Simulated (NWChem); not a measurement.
|  | SMILES | formula | geometry optimised at |
|---|---|---|---|
| A | FC1=COC1 | C3H3FO | B3LYP/6-31G* (spherical d) |
| B | C(=C)=CBr | C3H3Br | PBE-D3(BJ)/def2-SVP |
| C | O(B(F)F)CC | C2H5BF2O | PBE0/def2-SVP |
| D | C=CC#C[SiH3] | C4H6Si | PBE0/def2-SVP |

Task: Rank by dipole moment, lowest first, as NWChem gives it at LC-wPBE (HJS exchange hole, range parameter 0.4 per bohr)/6-31G*. Flexible species stand in one conformer each, which need not be the lowest.

Result: A (0.51 D), D (1.16 D), B (1.88 D), C (2.29 D)
